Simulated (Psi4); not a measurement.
# wB97M-V/def2-TZVP (core potential, sweep point 4) run of CH2FI (fluoroiodomethane)

Aim: the vertical ionisation energy of CH2FI (fluoroiodomethane) at wB97M-V/def2-TZVP (core potential, sweep point 4), from 2 runs. 

The calculation is run with Psi4 1.11.

4 further runs of the same task are left out: 4 set aside as unsound or not needed.

## (1) The molecule

The species is CH2FI (5 atoms), meant as a singlet with charge 0. SMILES: `FCI`. Geometry: relaxed at PBE0-D4/def2-TZVP.

Bond lengths: F1–C2 1.353 Å, C2–I3 2.142 Å, C2–H4 1.088 Å, C2–H5 1.088 Å. Angles: F1–C2–I3 111.0°, F1–C2–H4 109.9°, F1–C2–H5 109.9°, I3–C2–H4 106.6°, I3–C2–H5 106.6°, H4–C2–H5 112.7°.

## (2) The energy at wB97M-V/def2-TZVP (core potential, sweep point 4)

The input, input.in:

```
memory 1600 MB

molecule mol {
  0 1
  F      1.196300     0.710900    -0.175500
  C      0.160600    -0.114100     0.103400
  I     -1.632300     0.547900    -0.864200
  H      0.368100    -1.112000    -0.277200
  H     -0.042700    -0.106200     1.172200
  symmetry c1
}

set basis def2-TZVP
set puream true
set scf_type pk
set dft_radial_points 50
set dft_spherical_points 194

energy('wb97m-v')
print_variables()
```

Launch:

```console
$ psi4 -i input.in -o input.out -n 1
```

input.out:

```text
[...]
    !!!  WARNING: ECP capability is in beta. Please check occupations closely.  !!!
[...]
  Running in c1 symmetry.
[...]
  Nuclear repulsion =  119.814502107405204
[...]
  Multiplicity = 1
[...]
  Nalpha       = 21
  Nbeta        = 21
[...]
    Number of basis functions: 124
[...]
   @RKS iter   1:  -436.66612318367805   -2.81673e+00   5.63874e-03 ADIIS/DIIS
[...]
   @RKS iter   9:  -436.84254274707041   -1.31162e-08   4.68296e-07 DIIS
[...]
    Orbital Energies [Eh]
    ---------------------
    Doubly Occupied:
       1A    -24.920686     2A    -10.475581     3A     -7.014461
       4A     -5.024037     5A     -5.012909     6A     -5.012323
       7A     -2.043455     8A     -2.039819     9A     -2.039314
      10A     -2.029869    11A     -2.029861    12A     -1.368584
      13A     -0.878583    14A     -0.775683    15A     -0.639648
      16A     -0.638601    17A     -0.588607    18A     -0.490179
      19A     -0.430287    20A     -0.365505    21A     -0.358617
[...]
  @RKS Final Energy:  -436.84254274707041
   => Energetics <=
    Nuclear Repulsion Energy =            119.8145021074052039
    One-Electron Energy =                -948.1282943211942893
    Two-Electron Energy =                 419.0334504755290936
    DFT Exchange-Correlation Energy =     -27.7262574532935986
    Empirical Dispersion Energy =           0.0000000000000000
    VV10 Nonlocal Energy =                  0.1640564444831674
    Total Energy =                       -436.8425427470704108
[...]
 Multipole Moments:
 ------------------------------------------------------------------------------------
     Multipole            Electronic (a.u.)      Nuclear  (a.u.)        Total (a.u.)
 ------------------------------------------------------------------------------------
 L = 1.  Multiply by 2.5417464519 to convert [e a0] to [Debye]
 Dipole X            :        -36.0719905           36.0756482            0.0036578
 Dipole Y            :          5.0274339           -5.5434283           -0.5159943
 Dipole Z            :        -13.7138289           14.0729227            0.3590938
 Magnitude           :                                                    0.6286588
[...]
```

Run time: 40 s. Hardware: 1 thread of Intel Xeon Platinum 8488C (Sapphire Rapids), shared host; peak memory 0.97 GiB.

## (3) The doublet cation, same level

The input, calc.inp:

```
memory 1600 MB

molecule m {
  1 2
  F      1.196300     0.710900    -0.175500
  C      0.160600    -0.114100     0.103400
  I     -1.632300     0.547900    -0.864200
  H      0.368100    -1.112000    -0.277200
  H     -0.042700    -0.106200     1.172200
  units angstrom
  symmetry c1
}

set {
  reference            uks
  puream               true
  scf_type             pk
  dft_radial_points    50
  dft_spherical_points 194
  maxiter              150
}

e_tot, wfn = energy("wb97m-v/def2-TZVP", return_wfn=True)
```

Launch:

```console
$ psi4 calc.inp calc.out -n 1
```

calc.out:

```text
[...]
    !!!  WARNING: ECP capability is in beta. Please check occupations closely.  !!!
[...]
  Running in c1 symmetry.
[...]
  Nuclear repulsion =  119.814502107405204
[...]
  Multiplicity = 2
[...]
  Nalpha       = 21
  Nbeta        = 20
[...]
    Number of basis functions: 124
[...]
   @UKS iter   1:  -436.38540578963079   -2.53601e+00   4.41731e-03 DIIS/ADIIS
[...]
   @UKS iter  10:  -436.47663957858691   -5.82207e-08   4.63930e-07 DIIS
[...]
   @S^2 Observed:                7.533452306E-01
[...]
    Orbital Energies [Eh]
    ---------------------
    Alpha Occupied:
       1A    -25.128179     2A    -10.706872     3A     -7.329660
       4A     -5.341494     5A     -5.331783     6A     -5.321245
       7A     -2.361779     8A     -2.360249     9A     -2.351272
      10A     -2.343396    11A     -2.342218    12A     -1.573307
      13A     -1.151901    14A     -1.027080    15A     -0.855681
      16A     -0.846660    17A     -0.810305    18A     -0.709059
      19A     -0.673129    20A     -0.664617    21A     -0.642743
    Alpha Virtual:
      22A     -0.206214    23A     -0.077201    24A     -0.056474
      25A     -0.037698    26A     -0.005170    27A      0.022255
[...]
  @UKS Final Energy:  -436.47663957858691
   => Energetics <=
    Nuclear Repulsion Energy =            119.8145021074052039
    One-Electron Energy =                -936.8709987052582164
    Two-Electron Energy =                 408.0010893559500005
    DFT Exchange-Correlation Energy =     -27.5831678386209163
    Empirical Dispersion Energy =           0.0000000000000000
    VV10 Nonlocal Energy =                  0.1619355019369761
    Total Energy =                       -436.4766395785869122
[...]
 Multipole Moments:
 ------------------------------------------------------------------------------------
     Multipole            Electronic (a.u.)      Nuclear  (a.u.)        Total (a.u.)
 ------------------------------------------------------------------------------------
 L = 1.  Multiply by 2.5417464519 to convert [e a0] to [Debye]
 Dipole X            :        -36.2200866           36.0756482           -0.1444383
 Dipole Y            :          4.8638791           -5.5434283           -0.6795492
 Dipole Z            :        -13.6423087           14.0729227            0.4306140
 Magnitude           :                                                    0.8173603
[...]
```

Wall time 50 s (1 thread of Intel Xeon Platinum 8488C (Sapphire Rapids), shared host); peak memory 0.98 GiB.

## (4) Summary of results

At wB97M-V/def2-TZVP (core potential, sweep point 4):

| quantity | value |
| --- | --- |
| singlet CH2FI: total energy | -436.84254 Eh |
| singlet CH2FI: dipole moment | 1.60 D |
| singlet CH2FI: HOMO energy | -9.76 eV |
| singlet CH2FI: LUMO energy | 0.90 eV |
| singlet CH2FI: HOMO–LUMO gap | 10.66 eV |
| doublet cation: total energy | -436.47664 Eh |
| doublet cation: HOMO energy (highest over α and β) | -17.14 eV |
| doublet cation: LUMO energy (lowest over α and β) | -10.15 eV |
| doublet cation: ⟨S²⟩ | 0.753 |
| vertical ionisation energy (to the doublet cation) | 9.957 eV |

What this shows: The vertical ionisation energy comes to 9.96 eV (961 kJ/mol). −ε(HOMO) before ionisation, 9.76 eV, is 0.20 eV below this ionisation energy.
